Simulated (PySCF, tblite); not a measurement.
# C₂H₁₂Ge₂NP: geometry, infrared bands and NMR shifts

Aim: predict the infrared bands and NMR shifts of C₂H₁₂Ge₂NP (`[PH2][GeH2][CH2]N[CH2][GeH3]`).

Computed with tblite 0.8.0 and PySCF 2.14.0, with density-fitted response routines of our own, on a single molecule in the gas phase. Atoms are numbered from 0 throughout.

## (1) The starting structure

18 atoms, charge 0, multiplicity 1; geometry from: force field or distance geometry start.

Bonds of the start (Å): P0–Ge1 2.28, Ge1–C2 1.94, C2–N3 1.48, N3–C4 1.47, C4–Ge5 1.96, P0–H6 1.45, P0–H7 1.46, Ge1–H8 1.54, Ge1–H9 1.56, C2–H10 1.10, C2–H11 1.12, N3–H12 1.04, C4–H13 1.11, C4–H14 1.10, Ge5–H15 1.54, Ge5–H16 1.55, Ge5–H17 1.55.

## (2) Relaxing the molecule with GFN2-xTB

Job settings and geometry (Å):

```
{"job": {"kind": "relax", "xc": "GFN2-xTB", "basis": "xTB"}, "charge": 0, "multiplicity": 1}
P      3.115100     0.382800    -1.252800
Ge     2.090000    -1.470300    -0.403800
C      0.653600    -0.936900     0.790400
N     -0.326400    -0.125600     0.028200
C     -1.383500     0.345700     0.936300
Ge    -2.610100     1.489400    -0.069300
H      3.158000     1.067300     0.027800
H      1.859300     1.007100    -1.646500
H      1.529500    -2.337000    -1.550000
H      3.125500    -2.303700     0.413900
H      1.082700    -0.335800     1.611000
H      0.160200    -1.848200     1.207500
H     -0.775600    -0.757400    -0.665600
H     -0.943900     0.951700     1.751300
H     -1.959100    -0.496200     1.357900
H     -3.250100     0.676200    -1.205700
H     -3.712300     2.012900     0.887200
H     -1.821600     2.684100    -0.656200
```

Launch:

```
$ OMP_NUM_THREADS=1 python probes_run.py task.json out
```

This one command runs all jobs of the session in turn.

Standard output:

```text
step      E/eV     max force
  0    -534.66232    1.205
  1    -534.78709    0.743
  2    -534.88790    0.591
  3    -534.90675    0.519
  4    -534.94073    0.278
  5    -534.94634    0.248
  6    -534.95766    0.134
  7    -534.95986    0.110
  8    -534.96239    0.098
  9    -534.96382    0.085
 10    -534.96550    0.092
 11    -534.96685    0.106
 12    -534.96801    0.076
 13    -534.96877    0.065
 14    -534.96931    0.064
 15    -534.96976    0.063
 16    -534.97030    0.063
 17    -534.97099    0.071
 18    -534.97175    0.079
 19    -534.97234    0.056
 20    -534.97270    0.040
 21    -534.97299    0.049
 22    -534.97336    0.076
 23    -534.97380    0.091
 24    -534.97423    0.068
 25    -534.97453    0.043
 26    -534.97478    0.042
 27    -534.97511    0.074
 28    -534.97560    0.106
 29    -534.97614    0.096
 30    -534.97654    0.044
 31    -534.97678    0.035
 32    -534.97696    0.048
 33    -534.97719    0.067
 34    -534.97743    0.058
 35    -534.97761    0.026
 36    -534.97770    0.023
 37    -534.97778    0.025
 38    -534.97787    0.030
 39    -534.97795    0.025
 40    -534.97802    0.016
 41    -534.97808    0.017
 42    -534.97815    0.021
 43    -534.97824    0.030
 44    -534.97835    0.029
 45    -534.97843    0.018
 46    -534.97849    0.016
 47    -534.97854    0.019
 48    -534.97861    0.024
 49    -534.97868    0.026
 50    -534.97876    0.020
 51    -534.97884    0.024
 52    -534.97894    0.028
 53    -534.97905    0.024
 54    -534.97914    0.021
 55    -534.97919    0.013
 56    -534.97922    0.016
 57    -534.97926    0.019
 58    -534.97930    0.020
 59    -534.97935    0.014
 60    -534.97938    0.013
 61    -534.97941    0.015
 62    -534.97946    0.018
 63    -534.97953    0.024
 64    -534.97961    0.022
 65    -534.97969    0.021
 66    -534.97975    0.022
 67    -534.97982    0.023
 68    -534.97992    0.026
 69    -534.98003    0.025
 70    -534.98012    0.020
 71    -534.98019    0.018
 72    -534.98025    0.019
 73    -534.98032    0.021
 74    -534.98040    0.024
 75    -534.98046    0.022
 76    -534.98053    0.023
 77    -534.98059    0.020
 78    -534.98067    0.013
 79    -534.98070    0.015
 80    -534.98072    0.015
 81    -534.98073    0.015
 82    -534.98077    0.015
 83    -534.98081    0.016
 84    -534.98086    0.015
 85    -534.98089    0.011
 86    -534.98091    0.011
 87    -534.98094    0.013
 88    -534.98096    0.013
 89    -534.98099    0.017
 90    -534.98103    0.015
 91    -534.98106    0.017
 92    -534.98112    0.020
 93    -534.98117    0.016
 94    -534.98121    0.013
 95    -534.98123    0.011
 96    -534.98125    0.013
 97    -534.98128    0.017
 98    -534.98130    0.016
 99    -534.98132    0.007
```

Relaxation path: (not every step is listed)

| step | energy from step 0 (eV) | largest force (eV/Å) |
| --- | --- | --- |
| 0 | 0.0000 | 1.2052 |
| 1 | -0.1248 | 0.7427 |
| 2 | -0.2256 | 0.5911 |
| 3 | -0.2444 | 0.5193 |
| 4 | -0.2784 | 0.2777 |
| 5 | -0.2840 | 0.2481 |
| 6 | -0.2953 | 0.1338 |
| 7 | -0.2975 | 0.1101 |
| 8 | -0.3001 | 0.0978 |
| 16 | -0.3080 | 0.0627 |
| 24 | -0.3119 | 0.0680 |
| 32 | -0.3146 | 0.0478 |
| 40 | -0.3157 | 0.0158 |
| 48 | -0.3163 | 0.0242 |
| 56 | -0.3169 | 0.0158 |
| 64 | -0.3173 | 0.0220 |
| 72 | -0.3179 | 0.0187 |
| 80 | -0.3184 | 0.0153 |
| 88 | -0.3186 | 0.0132 |
| 94 | -0.3189 | 0.0135 |
| 95 | -0.3189 | 0.0112 |
| 96 | -0.3189 | 0.0135 |
| 97 | -0.3190 | 0.0173 |
| 98 | -0.3190 | 0.0155 |
| 99 | -0.3190 | 0.0067 |

Distances of close pairs at the start and the end, largest changes first:

| bond | before (Å) | after (Å) | change (Å) |
| --- | --- | --- | --- |
| P0–H7 | 1.457 | 1.387 | -0.070 |
| P0–H6 | 1.453 | 1.389 | -0.063 |
| Ge1–C2 | 1.943 | 2.000 | +0.057 |
| Ge5–H17 | 1.547 | 1.491 | -0.056 |
| Ge5–H16 | 1.550 | 1.495 | -0.056 |
| Ge1–H9 | 1.561 | 1.514 | -0.047 |
| Ge5–H15 | 1.537 | 1.497 | -0.040 |
| C2–N3 | 1.483 | 1.449 | -0.034 |

The final coordinates are the input of the step that follows.

## (3) Infrared spectrum with GFN2-xTB

Job settings and geometry (Å):

```
{"job": {"kind": "ir", "xc": "GFN2-xTB", "basis": "xTB"}, "charge": 0, "multiplicity": 1}
P      2.963106     0.445913    -1.439452
Ge     2.115009    -1.419829    -0.403579
C      0.616281    -0.995946     0.850551
N     -0.313668    -0.129836     0.153605
C     -1.423131     0.316373     0.975080
Ge    -2.574813     1.504272    -0.102411
H      3.338958     1.017805    -0.230474
H      1.720731     1.061553    -1.405494
H      1.577790    -2.375886    -1.450542
H      3.169307    -2.235312     0.314511
H      1.009548    -0.449171     1.712325
H      0.142284    -1.910284     1.236641
H     -0.685156    -0.634827    -0.649874
H     -1.012567     0.879591     1.818634
H     -1.999091    -0.520787     1.404497
H     -3.160347     0.756179    -1.258971
H     -3.709577     2.058943     0.697072
H     -1.783424     2.637566    -0.660435
```

Standard output:

```text
mode    cm-1     km/mol
  1      26.7      0.36
  2      52.1      1.24
  3      75.0      2.33
  4      79.8      5.87
  5      99.9      4.80
  6     129.3      2.96
  7     149.1      5.64
  8     222.4      4.24
  9     240.1      1.03
 10     340.7     41.68
 11     370.1      4.20
 12     458.1     42.15
 13     489.8     93.11
 14     543.7     12.60
 15     583.1    109.00
 16     607.2     68.56
 17     690.6     70.64
 18     740.2     22.08
 19     752.5    202.81
 20     770.8    211.42
 21     778.4    102.53
 22     788.4    302.06
 23     850.6     83.10
 24     852.3    271.87
 25     864.3     95.07
 26     882.3     40.40
 27    1043.3      5.48
 28    1107.3     35.76
 29    1117.5      6.46
 30    1136.4      4.91
 31    1209.7     12.87
 32    1231.5     54.00
 33    1267.8      7.66
 34    1400.3     25.41
 35    1469.1     15.55
 36    1471.0      0.40
 37    1860.5    303.79
 38    1931.3    507.91
 39    1990.3    154.58
 40    2070.3    481.37
 41    2098.0    438.30
 42    2263.6    119.03
 43    2327.8    123.90
 44    2794.7     85.34
 45    2826.3     86.74
 46    2931.0     18.31
 47    2935.8     64.21
 48    3295.1     12.77
```

The strongest bands and the atoms that carry them (share of the mass-weighted mode):

| cm⁻¹ | km/mol | atoms |
| --- | --- | --- |
| 752 | 202.8 | H7 50 %, H9 12 %, H6 11 % |
| 771 | 211.4 | H15 23 %, H16 23 %, H17 17 % |
| 788 | 302.1 | H12 21 %, H11 16 %, H8 14 %, H10 13 % |
| 852 | 271.9 | H8 46 %, H9 45 % |
| 1860 | 303.8 | H8 54 %, H9 45 % |
| 1931 | 507.9 | H9 54 %, H8 45 % |
| 2070 | 481.4 | H15 50 %, H16 47 % |
| 2098 | 438.3 | H17 79 %, H16 16 % |

## (4) Shielding tensors: PBE0/pcSseg-1

Same as in step 3 but for these lines:

```diff
@@ -1,2 +1,2 @@
-{"job": {"kind": "ir", "xc": "GFN2-xTB", "basis": "xTB"}, "charge": 0, "multiplicity": 1}
+{"job": {"kind": "nmr", "xc": "PBE0", "basis": "pcSseg-1"}, "charge": 0, "multiplicity": 1}
 P      2.963106     0.445913    -1.439452
```

Level: GIAO PBE0/pcSseg-1 NMR shielding, non-relativistic, gas phase.

Standard output:

```text
coarse grid: 66392 points
cycle   1  E = -4632.1280107628  dE = -1.031e+00  |g| = 1.198e+00  |ddm| = 3.882e+00
cycle   2  E = -4632.0867527696  dE =  4.126e-02  |g| = 1.204e+00  |ddm| = 1.192e+00
cycle   3  E = -4632.2182078579  dE = -1.315e-01  |g| = 1.454e-01  |ddm| = 8.078e-01
cycle   4  E = -4632.2215850512  dE = -3.377e-03  |g| = 5.744e-02  |ddm| = 1.763e-01
cycle   5  E = -4632.2223076524  dE = -7.226e-04  |g| = 7.572e-03  |ddm| = 5.961e-02
cycle   6  E = -4632.2223193093  dE = -1.166e-05  |g| = 2.069e-03  |ddm| = 1.048e-02
cycle   7  E = -4632.2223203561  dE = -1.047e-06  |g| = 6.603e-04  |ddm| = 2.682e-03
final grid: 135880 points
cycle   8  E = -4632.2223259703  dE = -5.716e-08  |g| = 7.770e-04  |ddm| = 2.531e-03
cycle   9  E = -4632.2223259047  dE =  6.551e-08  |g| = 1.002e-03  |ddm| = 1.193e-03
cycle  10  E = -4632.2223260676  dE = -1.629e-07  |g| = 5.092e-05  |ddm| = 6.638e-04
cycle  11  E = -4632.2223260681  dE = -5.184e-10  |g| = 1.193e-05  |ddm| = 5.578e-05
converged SCF energy = -4632.2223260681

GIAO shielding tensors (ppm)
atom      isotropic    diamagn.    paramagn.     s11        s22        s33       span
  0 P      644.602     966.815    -322.213    584.375    632.991    716.441    132.066
  1 Ge    1496.684    2756.429   -1259.745   1354.441   1514.340   1621.270    266.830
  2 C      139.957     249.646    -109.689    113.151    131.666    175.054     61.903
  3 N      219.129     322.400    -103.271    174.653    225.459    257.274     82.621
  4 C      145.108     248.189    -103.082    115.692    129.620    190.012     74.320
  5 Ge    1571.508    2754.390   -1182.882   1494.927   1530.791   1688.806    193.878
  6 H       30.827      30.516       0.311     25.541     27.285     39.655     14.114
  7 H       29.733      31.027      -1.294     22.085     28.655     38.458     16.373
  8 H       27.803      29.875      -2.072     21.070     23.060     39.279     18.209
  9 H       27.485      28.870      -1.385     20.674     21.999     39.781     19.107
 10 H       29.476      32.246      -2.770     24.914     29.524     33.990      9.076
 11 H       28.886      31.306      -2.420     24.064     28.184     34.411     10.346
 12 H       32.040      37.278      -5.238     21.427     36.745     37.947     16.520
 13 H       29.255      31.210      -1.956     24.537     29.331     33.897      9.361
 14 H       28.902      30.246      -1.344     23.796     28.214     34.695     10.899
 15 H       28.348      29.111      -0.763     21.759     23.853     39.432     17.673
 16 H       28.128      28.090       0.038     21.349     22.301     40.734     19.385
 17 H       28.161      28.987      -0.826     21.303     24.015     39.166     17.864
```

Run time: 1.7 min. Hardware: 1 thread of Arm Neoverse N1, shared host; peak memory 0.98 GiB.

The references, computed at this level on geometries of the same kind, shield at (ppm): 1H TMS 31.72, 13C TMS 186.9, 15N NH3 267.7, 31P H3PO4 318.4, 73Ge GeMe4 1331. Their shielding less the atom's gives the shift. The references are single molecules in the gas phase, so shifts against H2O, NH3, PH3, H3PO4 or CFCl3 are not on the usual liquid scales and can be off by tens of ppm. Atoms listed in one row are averaged.

| atoms | environment | σ (ppm) | δ (ppm) |
| --- | --- | --- | --- |
| C2 | sp3 CH2 bonded to Ge and N | 140.0 | 47.0 |
| C4 | sp3 CH2 bonded to Ge and N | 145.1 | 41.8 |
| H8, H9 | hydrogen on a germanium bonded to C, P | 27.64 | 4.07 |
| H15, H16, H17 | hydrogen on a germanium bonded to C | 28.21 | 3.50 |
| H13, H14 | hydrogen on an sp3 CH2 bonded to Ge and N | 29.08 | 2.64 |
| H10, H11 | hydrogen on an sp3 CH2 bonded to Ge and N | 29.18 | 2.54 |
| H6, H7 | hydrogen on a phosphorus bonded to Ge | 30.28 | 1.44 |
| H12 | hydrogen on an amine nitrogen | 32.04 | -0.32 |
| P0 | phosphorus bonded to Ge, 2 H | 644.6 | -326.2 |
| Ge1 | germanium bonded to C, P, 2 H | 1497 | -166 |
| Ge5 | germanium bonded to C, 3 H | 1572 | -241 |
| N3 | amine nitrogen | 219.1 | 48.6 |

Charges from the same density, by scheme (e):

| atoms | Mulliken | IAO | Hirshfeld | ESP fit |
| --- | --- | --- | --- | --- |
| P0 | -0.08 | -0.08 | -0.02 | -0.34 |
| Ge1 | 0.13 | 0.46 | 0.27 | 0.36 |
| C2 | -0.28 | -0.38 | -0.11 | -0.34 |
| N3 | -0.53 | -0.40 | -0.16 | -0.37 |
| C4 | -0.29 | -0.38 | -0.10 | -0.29 |
| Ge5 | 0.25 | 0.48 | 0.30 | 0.25 |

Mayer bond orders: P0–Ge1 1.05, Ge1–C2 0.89, C2–N3 0.95, N3–C4 0.94, C4–Ge5 0.92.

Orbitals, density, ELF and potential are computed afterwards from the orbital file.

Frontier orbitals at PBE0/pcSseg-1, with the share of their density that lies nearest to each atom:

| orbital | energy (eV) | lies on |
| --- | --- | --- |
| HOMO | -6.75 | N3 58 %; H11, H14 about 9 % each; H12 6 % |
| LUMO | 0.54 | P0 28 %; Ge1 20 %; 4 H atoms about 6 % each |

ELF in a plane through or near 11 of the atoms.

Ten even steps from ' ' (0.00) to '@' (1.00):
```
                                                        
                                                        
                                                        
                      ==**::                            
            ..      ::@@@@@@..  ++@@%%..                
          ##%%--    ::@@@@@@::..@@@@@@--                
      ..%%@@@@@@--..--%%@@##..::@@@@@@--                
      --@@@@@@@@++==##--::++::--##@@%%..  ..----        
      --@@@@@@%%::::%%++..%%**%%--==##--::++@@@@++      
      ..++@@%%::--::--**==##..%%**%%%%..::@@@@@@@@..    
          ::----....--..::%%%%##--##::++--##@@@@@@::    
            ::**####==    %%@@++  --..**==++@@@@%%      
          ..==##****++--  ::**..  ==++::::--++**--      
          ==**::==..##@@##        @@@@@@%%--..          
        ::##@@--**..@@@@@@++    ::@@@@@@@@==            
        --%%@@@@==++%%@@@@++    ..@@@@@@@@--            
        ..##@@@@@@**======        ::####==              
          ==##%%##==..                                  
            ..::::..                                    
                                                        
```
The map spans 13.7 Å across and 9.5 Å up, centred on the molecule. Atoms in the plane (x, y in Å): P0 (-2.7, -2.0), C2 (-0.9, 1.1), N3 (0.2, 0.2), C4 (1.5, 0.7), Ge5 (2.9, -0.6), H7 (-1.3, -2.2), H9 (-3.8, 1.0), H11 (-0.8, 2.1), H14 (1.7, 1.7), H16 (4.3, -0.2), H17 (2.6, -2.0).

log10 of the density (e/Å³) in the same plane.

Values, 10 rows by 14 columns:
```
-4.0 -4.0 -4.0 -4.0 -4.0 -4.0 -4.0 -4.0 -4.0 -4.0 -4.0 -4.0 -4.0 -4.0
-4.0 -4.0 -4.0 -4.0 -3.9 -3.1 -2.6 -3.0 -3.2 -3.4 -4.0 -4.0 -4.0 -4.0
-4.0 -4.0 -3.1 -2.5 -2.4 -1.7 -0.8 -1.6 -1.6 -1.6 -2.9 -3.9 -4.0 -4.0
-4.0 -3.4 -1.9 -0.8 -1.1 -0.7  0.2 -0.9 -0.2 -0.3 -1.9 -2.5 -3.1 -4.0
-4.0 -3.2 -1.5  0.1 -0.2 -0.1  0.6  0.2  0.2 -0.2 -1.0 -1.2 -2.1 -3.5
-4.0 -3.4 -2.1 -0.9  0.1 -0.4 -0.7  0.4 -0.4  0.0  0.6  0.1 -1.4 -3.1
-4.0 -3.8 -2.2 -1.0 -0.1 -0.5 -1.2 -1.2 -1.4 -0.3 -0.1 -1.0 -2.0 -3.4
-4.0 -3.7 -2.0 -0.6  1.4  0.0 -0.6 -2.2 -1.9 -0.4 -0.7 -2.0 -3.0 -4.0
-4.0 -3.9 -2.4 -1.3 -0.7 -1.1 -1.7 -2.9 -2.8 -2.0 -2.2 -3.0 -4.0 -4.0
-4.0 -4.0 -3.5 -2.5 -2.2 -2.5 -3.1 -4.0 -4.0 -3.7 -3.8 -4.0 -4.0 -4.0
```
The map spans 13.7 Å across and 9.5 Å up, centred on the molecule. Atoms in the plane (x, y in Å): P0 (-2.7, -2.0), C2 (-0.9, 1.1), N3 (0.2, 0.2), C4 (1.5, 0.7), Ge5 (2.9, -0.6), H7 (-1.3, -2.2), H9 (-3.8, 1.0), H11 (-0.8, 2.1), H14 (1.7, 1.7), H16 (4.3, -0.2), H17 (2.6, -2.0).

On the surface of density 0.002 e/bohr³ the electrostatic potential runs from -0.96 V near P0 to 1.33 V near H12.

## (5) Summary of results

| quantity | value |
| --- | --- |
| strongest single infrared mode (GFN2-xTB) | 1931 cm⁻¹, 508 km/mol |
| zero-point energy (GFN2-xTB) | 77.5 kcal/mol |
| 13C shifts against TMS (PBE0/pcSseg-1) | 47.0, 41.8 ppm |
| 1H shifts against TMS (PBE0/pcSseg-1, means over atoms taken as alike) | 4.07, 3.50, 2.64, 2.54, 1.44, -0.32 ppm |
| 31P shifts against H3PO4 (PBE0/pcSseg-1) | -326.2 ppm |
| 73Ge shifts against GeMe4 (PBE0/pcSseg-1) | -166, -241 ppm |
| 15N shifts against NH3 (PBE0/pcSseg-1) | 48.6 ppm |
| surface potential, least and greatest | -0.96 V and 1.33 V |

In words: Relaxing lowered the energy by 0.319 eV in 99 steps; the close pair that moved most is P0–H7, from 1.457 to 1.387 Å. No mode is imaginary among the 48: a minimum at this level. The strongest single mode, at 1931 cm⁻¹, moves mainly H9 and H8. Unscaled tight-binding wavenumbers are off by several per cent, some by more. Its intensities can rank the bands wrongly. At PBE0/pcSseg-1: The largest span, 267 ppm, is at Ge1, where the paramagnetic term is -1260 ppm. Spin-orbit coupling is left out, which matters for shieldings and couplings at and beside the heavy atoms.
